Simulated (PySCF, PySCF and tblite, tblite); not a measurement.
**isopropenylpyrazine (C₇H₈N₂): a path driven as rotation about a bond, and NMR exchange**

Aim: the barrier and rate of rotation about a bond in isopropenylpyrazine (C₇H₈N₂) (`C=C(C)c1cnccn1`), and what it does to NMR lines.

Programs: PySCF 2.14.0 with density-fitted response routines of our own, and tblite 0.8.0. All values are computed, except where a source is named. Atoms count from 0 throughout.

## 1. The molecule as given

17 atoms, charge 0, multiplicity 1; geometry from: force field or distance geometry start.

Bonds of the start (Å): C0–C1 1.34, C0–H10 1.08, C0–H9 1.10, C1–C2 1.49, C1–C3 1.48, C2–H11 1.09, C2–H12 1.11, C2–H13 1.10, C3–C4 1.41, C3–N8 1.35, C4–H14 1.08, C4–N5 1.35, C6–C7 1.38, C6–H15 1.08, C7–H16 1.08, C7–N8 1.36, N5–C6 1.36.

## 2. GFN2-xTB relaxation, start minimum

The job: settings as JSON, then the geometry in Å.

```
{"job": {"xc": "GFN2-xTB", "basis": "xTB", "kind": "relax"}, "charge": 0, "multiplicity": 1}
C     -1.933100    -1.244600    -0.674900
C     -1.278800    -0.147600    -0.263800
C     -1.981300     1.145700    -0.007400
C      0.189100    -0.132800    -0.042800
C      0.922500    -1.272700     0.334000
N      2.261400    -1.261300     0.532100
C      2.860200    -0.056500     0.368600
C      2.153000     1.078000     0.028500
N      0.813900     1.055600    -0.180000
H     -3.019800    -1.210000    -0.833000
H     -1.460000    -2.188600    -0.897000
H     -1.794100     1.514400     1.003200
H     -3.081700     1.041500    -0.095900
H     -1.671300     1.910400    -0.734600
H      0.449000    -2.226900     0.478900
H      3.928300    -0.028800     0.544700
H      2.635700     2.036400    -0.097300
```

Started as:

```console
$ OMP_NUM_THREADS=1 python ens_run.py task.json out
```

One launch serves the whole session.

What it wrote:

```text
step      E/eV     max force
  0    -676.51377    1.951
  1    -676.60238    0.874
  2    -676.62000    0.345
  3    -676.62988    0.233
  4    -676.63602    0.202
  5    -676.63951    0.164
  6    -676.64335    0.144
  7    -676.64606    0.146
  8    -676.64740    0.079
  9    -676.64839    0.088
 10    -676.64929    0.077
 11    -676.64994    0.077
 12    -676.65040    0.068
 13    -676.65083    0.061
 14    -676.65132    0.060
 15    -676.65184    0.065
 16    -676.65231    0.050
 17    -676.65268    0.050
 18    -676.65293    0.038
 19    -676.65309    0.029
 20    -676.65320    0.023
 21    -676.65328    0.024
 22    -676.65335    0.019
 23    -676.65340    0.015
 24    -676.65345    0.017
 25    -676.65351    0.026
 26    -676.65358    0.030
 27    -676.65368    0.026
 28    -676.65381    0.029
 29    -676.65399    0.039
 30    -676.65424    0.045
 31    -676.65456    0.054
 32    -676.65487    0.051
 33    -676.65509    0.042
 34    -676.65521    0.030
 35    -676.65528    0.028
 36    -676.65535    0.030
 37    -676.65543    0.026
 38    -676.65551    0.020
 39    -676.65558    0.020
 40    -676.65565    0.020
 41    -676.65572    0.024
 42    -676.65578    0.019
 43    -676.65584    0.019
 44    -676.65589    0.019
 45    -676.65596    0.021
 46    -676.65604    0.026
 47    -676.65611    0.026
 48    -676.65616    0.023
 49    -676.65620    0.020
 50    -676.65624    0.016
 51    -676.65629    0.018
 52    -676.65633    0.013
 53    -676.65635    0.014
 54    -676.65638    0.012
 55    -676.65640    0.012
 56    -676.65642    0.010
 57    -676.65643    0.009
 58    -676.65644    0.008
 59    -676.65645    0.009
 60    -676.65647    0.009
 61    -676.65648    0.008
 62    -676.65649    0.008
 63    -676.65649    0.008
 64    -676.65651    0.009
 65    -676.65652    0.010
 66    -676.65653    0.006
 67    -676.65653    0.007
 68    -676.65654    0.007
 69    -676.65655    0.007
 70    -676.65655    0.007
 71    -676.65656    0.006
 72    -676.65657    0.007
 73    -676.65658    0.008
 74    -676.65659    0.008
 75    -676.65660    0.008
 76    -676.65660    0.006
 77    -676.65661    0.006
 78    -676.65661    0.006
 79    -676.65662    0.005
 80    -676.65662    0.005
 81    -676.65662    0.005
 82    -676.65663    0.004
 83    -676.65663    0.005
 84    -676.65663    0.005
 85    -676.65664    0.005
 86    -676.65664    0.006
 87    -676.65664    0.004
 88    -676.65664    0.003
 89    -676.65664    0.003
 90    -676.65665    0.003
```

Gain 0.143 eV; displacement 0.09 Å root mean square.

## 3. Relaxed scan, rotation

The job: settings as JSON, then the geometry in Å.

```
{"job": {"xc": "GFN2-xTB", "basis": "xTB", "coordinate": [["t", [4, 3, 1, 0], 0.25], ["t", [4, 3, 1, 2], 0.25], ["t", [8, 3, 1, 0], 0.25], ["t", [8, 3, 1, 2], 0.25]], "kind": "drive"}, "charge": 0, "multiplicity": 1}
C     -1.916663    -1.248497    -0.627121
C     -1.276989    -0.148310    -0.239622
C     -1.972428     1.160904    -0.032653
C      0.173940    -0.130900    -0.017553
C      0.916318    -1.271970     0.315074
N      2.226111    -1.238150     0.469711
C      2.828835    -0.066448     0.321757
C      2.099163     1.082761     0.050717
N      0.790476     1.048315    -0.121689
H     -2.980155    -1.243636    -0.795157
H     -1.411892    -2.180669    -0.811807
H     -1.869297     1.477976     1.004044
H     -3.027428     1.085019    -0.279852
H     -1.502993     1.921159    -0.652933
H      0.446332    -2.231789     0.477660
H      3.903505    -0.058766     0.436631
H      2.566168     2.055029    -0.034032
```

What it wrote:

```text
point  coordinate     E/eV
  0     80.900     -676.65008
  1     96.000     -676.64644
  2    111.000     -676.65395
  3    125.800     -676.64525
  4    140.600     -676.61485
  5    155.600     -676.56981
  6    170.800     -676.53786
  7    186.000     -676.52883
  8    201.200     -676.54321
  9    216.200     -676.56990
 10    231.200     -676.60682
 11    246.100     -676.63477
```

The highest point is number 7, 2.8 kcal/mol above the first.

## 4. Nudged elastic band, leg 1

The job, as its differences from that of step 3:

```diff
@@ -1,2 +1,2 @@
-{"job": {"xc": "GFN2-xTB", "basis": "xTB", "coordinate": [["t", [4, 3, 1, 0], 0.25], ["t", [4, 3, 1, 2], 0.25], ["t", [8, 3, 1, 0], 0.25], ["t", [8, 3, 1, 2], 0.25]], "kind": "drive"}, "charge": 0, "multiplicity": 1}
+{"job": {"xc": "GFN2-xTB", "basis": "xTB", "kind": "neb"}, "charge": 0, "multiplicity": 1}
 C     -1.916663    -1.248497    -0.627121
```

What it wrote:

```text
image   E - E0 / eV
  0       0.0000
  1       0.0059
  2       0.0089
  3       0.0124
  4       0.0115
  5       0.0050
  6      -0.0000
```

The highest point is number 3, 0.3 kcal/mol above the first.

## 5. Saddle search, leg 1

The job: settings as JSON, then the geometry in Å.

```
{"job": {"xc": "GFN2-xTB", "basis": "xTB", "kind": "saddle"}, "charge": 0, "multiplicity": 1}
C     -1.994026    -1.284782    -0.269641
C     -1.284170    -0.164605    -0.146053
C     -1.917452     1.190651    -0.224279
C      0.168735    -0.159381     0.061767
C      0.978243    -1.303155     0.031277
N      2.291627    -1.240241     0.147881
C      2.835646    -0.042079     0.310541
C      2.045483     1.095886     0.381615
N      0.732963     1.036269     0.253358
H     -3.055916    -1.249728    -0.443709
H     -1.562438    -2.267041    -0.198894
H     -1.862468     1.677222     0.747995
H     -2.957264     1.116956    -0.529806
H     -1.371947     1.814887    -0.928326
H      0.573573    -2.295596    -0.104003
H      3.914033    -0.007216     0.378006
H      2.465376     2.081953     0.532270
```

What it wrote:

```text
step      E/eV     max force
  0    -676.64421   0.0427
  1    -676.64817   0.0797
  2    -676.64672   0.0257
  3    -676.64856   0.0340
  4    -676.64907   0.1164
  5    -676.64903   0.0278
  6    -676.64946   0.0166
  7    -676.64974   0.0401
  8    -676.64962   0.0086
  9    -676.64978   0.0137
 10    -676.64985   0.0188
 11    -676.64986   0.0000
lowest wavenumbers (cm-1): -38.2 105.4 136.0 209.8 294.3 359.9
```

Point group Cs; 1 imaginary mode, 38i cm⁻¹, carried by C0, C2, C4. Steps downhill from it reached both ends.

## 6. Nudged elastic band, leg 2

The job: settings as JSON, then the geometry in Å.

```
{"job": {"xc": "GFN2-xTB", "basis": "xTB", "kind": "neb"}, "charge": 0, "multiplicity": 1}
C     -1.986179    -1.279152    -0.092286
C     -1.285867    -0.151286    -0.177261
C     -1.925247     1.182415    -0.407341
C      0.173178    -0.128835    -0.017482
C      0.993821    -1.235058    -0.275543
N      2.298926    -1.201904    -0.085020
C      2.824930    -0.062891     0.344034
C      2.032137     1.058158     0.547612
N      0.723694     1.022526     0.373494
H     -3.057251    -1.278424    -0.202019
H     -1.531069    -2.233143     0.109249
H     -1.640218     1.862385     0.392302
H     -3.007167     1.094582    -0.446648
H     -1.566449     1.610979    -1.341953
H      0.596188    -2.163875    -0.659954
H      3.892968    -0.057102     0.509734
H      2.446173     2.008053     0.859096
```

What it wrote:

```text
image   E - E0 / eV
  0       0.0000
  1       0.0410
  2       0.1133
  3       0.1248
  4       0.0813
  5       0.0298
  6       0.0043
```

The highest point is number 3, 2.9 kcal/mol above the first.

## 7. Saddle search, leg 2

The job: settings as JSON, then the geometry in Å.

```
{"job": {"xc": "GFN2-xTB", "basis": "xTB", "kind": "saddle"}, "charge": 0, "multiplicity": 1}
C     -2.035572    -1.001958     0.719487
C     -1.307325    -0.152923     0.014262
C     -1.875643     0.852501    -0.940424
C      0.168817    -0.111436     0.117198
C      0.986284    -0.657806    -0.876747
N      2.303327    -0.587512    -0.815445
C      2.829864     0.028110     0.233725
C      2.027027     0.557697     1.233479
N      0.706977     0.489284     1.173518
H     -3.108809    -1.029538     0.632339
H     -1.590866    -1.700778     1.406930
H     -1.709601     1.855630    -0.547003
H     -2.942216     0.699124    -1.078843
H     -1.371979     0.786668    -1.903945
H      0.573003    -1.169588    -1.735938
H      3.908334     0.092158     0.263471
H      2.438379     1.050367     2.103937
```

What it wrote:

```text
step      E/eV     max force
  0    -676.53184   0.0357
  1    -676.53139   0.0725
  2    -676.53244   0.0231
  3    -676.53205   0.0403
  4    -676.53075   0.0526
  5    -676.53030   0.0823
  6    -676.53033   0.0159
  7    -676.53036   0.0024
lowest wavenumbers (cm-1): -57.0 98.4 145.1 171.0 229.7 313.9
```

Point group C1; 1 imaginary mode, 57i cm⁻¹, carried by C2, C0, N8, N5. Steps downhill from it reached both ends.

## 8. Shieldings, start: BP86/pcSseg-1

The job: settings as JSON, then the geometry in Å.

```
{"job": {"kind": "nmr", "xc": "BP86", "basis": "pcSseg-1", "pop": false}, "charge": 0, "multiplicity": 1}
C     -1.916663    -1.248497    -0.627121
C     -1.276989    -0.148310    -0.239622
C     -1.972428     1.160904    -0.032653
C      0.173940    -0.130900    -0.017553
C      0.916318    -1.271970     0.315074
N      2.226111    -1.238150     0.469711
C      2.828835    -0.066448     0.321757
C      2.099163     1.082761     0.050717
N      0.790476     1.048315    -0.121689
H     -2.980155    -1.243636    -0.795157
H     -1.411892    -2.180669    -0.811807
H     -1.869297     1.477976     1.004044
H     -3.027428     1.085019    -0.279852
H     -1.502993     1.921159    -0.652933
H      0.446332    -2.231789     0.477660
H      3.903505    -0.058766     0.436631
H      2.566168     2.055029    -0.034032
```

What it wrote:

```text
coarse grid: 14688 points
cycle   1  E = -380.8444374139  dE =  1.255e+00  |g| = 5.374e-01  |ddm| = 4.106e+00
cycle   2  E = -380.7761776686  dE =  6.826e-02  |g| = 7.472e-01  |ddm| = 1.521e+00
cycle   3  E = -380.9168533102  dE = -1.407e-01  |g| = 1.470e-01  |ddm| = 8.475e-01
cycle   4  E = -380.9214224422  dE = -4.569e-03  |g| = 5.823e-02  |ddm| = 1.707e-01
cycle   5  E = -380.9221748620  dE = -7.524e-04  |g| = 2.139e-02  |ddm| = 7.832e-02
cycle   6  E = -380.9222686882  dE = -9.383e-05  |g| = 9.508e-03  |ddm| = 2.664e-02
cycle   7  E = -380.9222883147  dE = -1.963e-05  |g| = 3.450e-03  |ddm| = 1.353e-02
cycle   8  E = -380.9222912009  dE = -2.886e-06  |g| = 8.905e-04  |ddm| = 4.142e-03
final grid: 143416 points
cycle   9  E = -380.9923179216  dE = -6.295e-05  |g| = 7.183e-03  |ddm| = 6.129e-02
cycle  10  E = -380.9922925936  dE =  2.533e-05  |g| = 1.272e-02  |ddm| = 1.950e-02
cycle  11  E = -380.9923276600  dE = -3.507e-05  |g| = 3.204e-03  |ddm| = 1.456e-02
cycle  12  E = -380.9923303293  dE = -2.669e-06  |g| = 6.524e-04  |ddm| = 3.745e-03
cycle  13  E = -380.9923304191  dE = -8.982e-08  |g| = 2.717e-04  |ddm| = 8.778e-04
cycle  14  E = -380.9923304360  dE = -1.694e-08  |g| = 6.299e-05  |ddm| = 3.128e-04
cycle  15  E = -380.9923304369  dE = -8.757e-10  |g| = 2.480e-05  |ddm| = 7.685e-05
converged SCF energy = -380.9923304369

GIAO shielding tensors (ppm)
atom      isotropic    diamagn.    paramagn.     s11        s22        s33       span
  0 C       61.869     253.866    -191.996    -32.736     67.886    150.459    183.194
  1 C       28.877     261.215    -232.338    -81.180     23.556    144.256    225.436
  2 C      157.637     245.831     -88.195    145.756    150.910    176.244     30.489
  3 C       25.825     257.156    -231.331    -65.378     -0.445    143.298    208.676
  4 C       37.149     254.992    -217.843    -60.438     32.672    139.214    199.651
  5 N     -105.339     330.755    -436.094   -436.964   -186.580    307.529    744.493
  6 C       35.969     255.305    -219.336    -67.738     33.940    141.706    209.444
  7 C       35.658     252.565    -216.907    -67.775     34.930    139.819    207.593
  8 N      -91.673     331.443    -423.116   -410.118   -160.150    295.250    705.368
  9 H       25.934      30.194      -4.261     23.896     24.517     29.388      5.492
 10 H       25.734      33.362      -7.628     22.848     24.667     29.686      6.838
 11 H       29.645      29.471       0.173     26.542     27.693     34.699      8.157
 12 H       29.846      28.799       1.047     26.074     29.128     34.335      8.261
 13 H       28.277      29.667      -1.391     22.957     28.069     33.804     10.847
 14 H       22.568      33.920     -11.351     18.281     21.506     27.918      9.636
 15 H       23.127      29.182      -6.055     20.271     22.778     26.331      6.060
 16 H       23.062      30.561      -7.500     19.693     22.945     26.547      6.854
```

Wall time 88 s (1 thread of AMD EPYC, shared host); peak memory 0.7 GiB.

Key values: HOMO -5.75 eV, LUMO -2.56 eV; dipole 0.62 D.

## 9. Shieldings, saddle of leg 2: BP86/pcSseg-1

The job: settings as JSON, then the geometry in Å.

```
{"job": {"kind": "nmr", "xc": "BP86", "basis": "pcSseg-1", "pop": false}, "charge": 0, "multiplicity": 1}
C     -2.011006    -1.060891     0.632409
C     -1.305058    -0.141252    -0.004163
C     -1.898841     0.910323    -0.890501
C      0.171419    -0.090853     0.107264
C      0.992164    -0.728979    -0.826610
N      2.309520    -0.683649    -0.746942
C      2.832519    -0.001901     0.262262
C      2.025607     0.636194     1.193251
N      0.705212     0.592910     1.114262
H     -3.083437    -1.107380     0.547235
H     -1.545021    -1.796618     1.265225
H     -1.655229     1.898266    -0.500823
H     -2.979009     0.804724    -0.943104
H     -1.482769     0.836823    -1.895378
H      0.577242    -1.292106    -1.651891
H      3.911839     0.027128     0.315047
H      2.434846     1.197260     2.022458
```

What it wrote:

```text
coarse grid: 14688 points
cycle   1  E = -380.8380483406  dE =  1.254e+00  |g| = 5.399e-01  |ddm| = 4.023e+00
cycle   2  E = -380.7734230017  dE =  6.463e-02  |g| = 7.441e-01  |ddm| = 1.421e+00
cycle   3  E = -380.9111862403  dE = -1.378e-01  |g| = 1.513e-01  |ddm| = 8.120e-01
cycle   4  E = -380.9154045338  dE = -4.218e-03  |g| = 6.578e-02  |ddm| = 1.679e-01
cycle   5  E = -380.9163737950  dE = -9.693e-04  |g| = 2.333e-02  |ddm| = 8.424e-02
cycle   6  E = -380.9164992195  dE = -1.254e-04  |g| = 8.900e-03  |ddm| = 2.734e-02
cycle   7  E = -380.9165170942  dE = -1.787e-05  |g| = 2.641e-03  |ddm| = 1.047e-02
cycle   8  E = -380.9165186860  dE = -1.592e-06  |g| = 8.999e-04  |ddm| = 3.232e-03
final grid: 143416 points
cycle   9  E = -380.9854305168  dE = -5.589e-05  |g| = 6.292e-03  |ddm| = 4.441e-02
cycle  10  E = -380.9854092528  dE =  2.126e-05  |g| = 1.121e-02  |ddm| = 1.643e-02
cycle  11  E = -380.9854377526  dE = -2.850e-05  |g| = 3.260e-03  |ddm| = 1.229e-02
cycle  12  E = -380.9854403267  dE = -2.574e-06  |g| = 5.637e-04  |ddm| = 3.379e-03
cycle  13  E = -380.9854403829  dE = -5.612e-08  |g| = 2.995e-04  |ddm| = 7.869e-04
cycle  14  E = -380.9854404023  dE = -1.941e-08  |g| = 6.267e-05  |ddm| = 2.900e-04
cycle  15  E = -380.9854404031  dE = -8.072e-10  |g| = 2.781e-05  |ddm| = 7.820e-05
converged SCF energy = -380.9854404031

GIAO shielding tensors (ppm)
atom      isotropic    diamagn.    paramagn.     s11        s22        s33       span
  0 C       62.752     251.015    -188.263    -34.397     74.255    148.399    182.796
  1 C       27.760     260.815    -233.056    -84.042     23.640    143.680    227.722
  2 C      151.712     246.494     -94.783    134.325    141.316    179.494     45.169
  3 C       18.716     259.248    -240.532    -72.558     -8.792    137.498    210.056
  4 C       34.873     254.359    -219.486    -64.741     33.197    136.164    200.905
  5 N     -106.450     330.421    -436.871   -441.102   -185.978    307.728    748.830
  6 C       35.881     255.332    -219.451    -70.055     33.732    143.966    214.020
  7 C       35.152     253.285    -218.134    -69.458     33.076    141.838    211.296
  8 N      -98.943     330.215    -429.158   -416.016   -172.103    291.291    707.307
  9 H       26.178      30.111      -3.933     23.366     25.935     29.234      5.869
 10 H       26.602      32.156      -5.555     22.770     25.953     31.082      8.312
 11 H       29.290      29.302      -0.012     25.425     28.528     33.918      8.493
 12 H       29.525      28.925       0.600     26.610     27.607     34.359      7.749
 13 H       29.604      29.805      -0.201     25.761     28.962     34.090      8.329
 14 H       23.049      33.118     -10.069     19.544     21.222     28.380      8.836
 15 H       23.038      29.210      -6.172     20.203     22.713     26.198      5.995
 16 H       22.999      30.505      -7.506     19.821     22.839     26.337      6.516
```

It took 1.8 min on 1 thread of AMD EPYC, shared host; peak memory 0.76 GiB.

This run: HOMO -5.73 eV, LUMO -2.43 eV; dipole 0.57 D.

The fields below are evaluated on a grid from the run's orbitals.

Frontier orbitals at BP86/pcSseg-1, with the share of their density that lies nearest to each atom:

```tsv
orbital	energy (eV)	lies on
HOMO	-5.73	N5, N8 about 31 % each; 4 C atoms about 6 % each
LUMO	-2.43	N5, N8 about 27 % each; 4 C atoms about 10 % each
```

ELF in a plane through or near 7 of the atoms.

Ten even steps from '0' (0.00) to '9' (1.00):
```
0000000000000000000000000000
0000000000000000000000000000
0000000000000000000000000000
0000000000000001320000000000
0000000000000018982010000000
0000000000000018984487200000
0000000121001003755999800000
0000001342013301531999800000
0000465575016565686575100000
0005999545015378244000000000
0008999335127467585254100000
0006999665127742465699600000
0000453343124400597578400000
0000000111012101999512000000
0000000000000003999700000000
0000000000000001899400000000
0000000000000000010000000000
0000000000000000000000000000
0000000000000000000000000000
0000000000000000000000000000
```
The map spans 13.0 Å across and 9.6 Å up, centred on the molecule. Atoms in the plane (x, y in Å): C0 (1.9, 1.3), C1 (1.3, 0.2), C3 (-0.2, 0.1), C6 (-2.8, -0.1), H9 (3.0, 1.4), H13 (1.8, -1.8), H15 (-3.9, -0.3).

log10 of the density (e/Å³) in the same plane.

Ten even steps from ' ' (-4.0) to '@' (1.1):
```
                                                        
                                                        
                            ..::::::::..                
                          ..::--====----::..            
              ............::--++++++++====--::          
          ..::::------------==++**##****++==--..        
        ..::--==============++**##%%%%####++==::        
      ..::--==++++++++++++**++**##@@%%%%##**==::        
    ..--==++****##******########%%%%####**++--::        
    ::--++####%%%%##****%%@@%%%%@@%%##**++==--..        
    ::==++%%%%%%@@##**####%%##########**++++--::        
    ::--++##########****####****########**++==::        
    ..::==++++++****++++++++++++**####****++==::        
      ..::--==================++**%%##**++==--..        
          ..::::--------------==++****++----::          
              ............::::--==++++==--::..          
                            ....::--::::..              
                                ........                
                                                        
                                                        
```
The map spans 13.0 Å across and 9.6 Å up, centred on the molecule. Atoms in the plane (x, y in Å): C0 (1.9, 1.3), C1 (1.3, 0.2), C3 (-0.2, 0.1), C6 (-2.8, -0.1), H9 (3.0, 1.4), H13 (1.8, -1.8), H15 (-3.9, -0.3).

On the surface of density 0.002 e/bohr³ the electrostatic potential runs from -1.53 V near N8 to 0.93 V near H16.

(Part 1 of 2 ends here.)
